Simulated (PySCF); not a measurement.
**One shape, several levels: GaBr (SMILES [Ga][Br])**

We compute a comparison of 6 runs (HF/3-21G, PBE0/aug-cc-pVTZ, SVWN5/aug-cc-pVTZ, TPSS/aug-cc-pVTZ, r2SCAN/aug-cc-pVTZ, SCS-MP2/aug-cc-pVTZ) of GaBr. The job is set up through a Python script.

The results are computed with PySCF 2.14.0.

2 further runs of the same task are left out: 2 set aside as unsound or not needed.

## 1. The system as given

GaBr has 2 atoms, charge 0, and is taken as a singlet. SMILES: `[Ga][Br]`. The shape comes from GFN2-xTB, which is rough for such elements, and wasn't checked as a minimum.

Bond lengths: Ga1–Br2 2.402 Å.

## 2. The energy at HF/3-21G (run 1)

input.py

```python
from pyscf import gto

mol = gto.Mole()
mol.atom = [
    ('Ga', (0.000000, 0.000000, 0.000000)),
    ('Br', (0.000000, 0.000000, 2.401950)),
]
mol.charge = 0
mol.verbose = 3
mol.max_memory = 1860
mol.basis = '3-21g'
mol.spin = 0
mol.build()

myscf = mol.RHF()
myscf.conv_tol = 1e-10
myscf.kernel()
if not myscf.converged:
    myscf = myscf.newton().run(myscf.mo_coeff, myscf.mo_occ)

e_tot = myscf.e_tot
print('Final energy', e_tot)
```

Command:

```
$ OMP_NUM_THREADS=1 python input.py
```

What it wrote:

```text
converged SCF energy = -4473.94166055817
Final energy -4473.941660558174
```

It took 3.6 s on 1 thread of Intel Xeon at 2.50GHz (Skylake/Cascade Lake), shared host; peak memory 0.12 GiB.

## 3. A single-point energy at PBE0/aug-cc-pVTZ (run 2)

job.py

```python
from pyscf import gto, dft

molecule = gto.M(
    atom='''
Ga     0.000000     0.000000     0.000000
Br     0.000000     0.000000     2.401950
''',
    max_memory=1860,
    basis='aug-cc-pvtz',
    verbose=3,
)

ks = dft.RKS(molecule, xc='pbe0')
ks.grids.level = 5
ks.conv_tol = 1e-10
ks.kernel()
if not ks.converged:
    ks = ks.newton().run(ks.mo_coeff, ks.mo_occ)

e_tot = ks.e_tot
print(f'total energy: {e_tot:.8f} hartree')
```

Command:

```
$ OMP_NUM_THREADS=1 python job.py
```

What it wrote:

```text
converged SCF energy = -4498.60803145474
total energy: -4498.60803145 hartree
```

Wall time 53 s (1 thread of Intel Xeon at 2.50GHz (Skylake/Cascade Lake), shared host); peak memory 0.61 GiB.

## 4. A single-point energy at SVWN5/aug-cc-pVTZ (run 3)

job.py

```python
from pyscf import gto, dft

mol = gto.Mole()
mol.atom = '''
Ga       0.000000       0.000000       0.000000
Br       0.000000       0.000000       2.401950
'''
mol.verbose = 3
mol.charge = 0
mol.basis = 'aug-cc-pvtz'
mol.max_memory = 1860
mol.spin = 0
mol.build()

calc0 = dft.RKS(mol)
calc0.xc = 'svwn'
calc0.conv_tol = 1e-10
calc0.grids.level = 5
calc0.kernel()
if not calc0.converged:
    calc0 = calc0.newton().run(calc0.mo_coeff, calc0.mo_occ)

energy = calc0.e_tot
print('Final energy', energy)
```

Command:

```
$ OMP_NUM_THREADS=1 python job.py
```

What it wrote:

```text
converged SCF energy = -4492.59845851672
Final energy -4492.598458516724
```

Wall time 43 s (1 thread of Intel Xeon at 2.50GHz (Skylake/Cascade Lake), shared host); peak memory 0.44 GiB.

Runs 4 to 5 aren't shown in full; the table further down has their settings and results.

## 5. The energy at SCS-MP2/aug-cc-pVTZ (run 6)

job.py

```python
from pyscf import gto, scf, mp

mol = gto.M(
    atom='''
Ga     0.000000     0.000000     0.000000
Br     0.000000     0.000000     4.539028
''',
    basis='aug-cc-pvtz',
    max_memory=1860,
    verbose=3,
    charge=0,
    unit='bohr',
)

calc0 = scf.RHF(mol)
calc0.conv_tol = 1e-10
calc0.kernel()
if not calc0.converged:
    calc0 = calc0.newton().run(calc0.mo_coeff, calc0.mo_occ)

pt = mp.MP2(calc0, frozen=18).run()
etot = calc0.e_tot + 1.2 * pt.e_corr_os + pt.e_corr_ss / 3
print('Final energy', etot)
```

Command:

```
$ OMP_NUM_THREADS=1 python job.py
```

What it wrote:

```text
converged SCF energy = -4495.82593800125
E(RMP2) = -4496.18227624463  E_corr = -0.356338243381976
E(SCS-RMP2) = -4496.16315645139  E_corr = -0.33721845013836
Final energy -4496.16315645139
```

Wall time 26 s (1 thread of Intel Xeon at 2.50GHz (Skylake/Cascade Lake), shared host); peak memory 0.38 GiB.

## 6. All runs side by side

| run | level | integration grid | frozen core orbitals | energy (Eh) | dipole moment (D) of the reference | HOMO energy (eV) | LUMO energy (eV) | wall time |
| --- | --- | --- | --- | --- | --- | --- | --- | --- |
| 1 | HF/3-21G | – | – | -4473.941661 | 3.05 | -9.00 | 0.70 | 3.6 s |
| 2 | PBE0/aug-cc-pVTZ | 5 | – | -4498.608031 | 2.68 | -7.37 | -1.88 | 53 s |
| 3 | SVWN5/aug-cc-pVTZ | 5 | – | -4492.598459 | 2.56 | -6.62 | -2.78 | 43 s |
| 4 | TPSS/aug-cc-pVTZ | 5 | – | -4499.056303 | 2.52 | -6.49 | -2.50 | 79 s |
| 5 | r2SCAN/aug-cc-pVTZ | 5 | – | -4499.128334 | 2.51 | -6.68 | -2.42 | 82 s |
| 6 | SCS-MP2/aug-cc-pVTZ | – | 18 | -4496.163156 | 2.81 | -9.38 | 0.39 | 26 s |

## 7. Outcome

| quantity | value |
| --- | --- |
| run 6: total energy | -4496.16316 Eh |
| run 6: dipole moment (Hartree–Fock density) | 2.81 D |
| run 6: HOMO energy (Hartree–Fock orbitals) | -9.38 eV |
| run 6: LUMO energy (Hartree–Fock orbitals) | 0.39 eV |
| run 6: HOMO–LUMO gap (Hartree–Fock orbitals) | 9.78 eV |
| run 6: correlation energy (18 core orbitals frozen) | -337.2 mEh |

In words: Over runs 1, 2, 3, 4, 5 the dipole moment (its size) runs from 2.51 D (r2SCAN/aug-cc-pVTZ) to 3.05 D (HF/3-21G). The two ends differ in method and basis. Over runs 1, 2, 3, 4, 5 the HOMO–LUMO gap runs from 3.84 eV (SVWN5/aug-cc-pVTZ) to 9.70 eV (HF/3-21G). Totals of different functionals can't be ranked against each other. All runs together took 4.8 min, the longest 82 s.
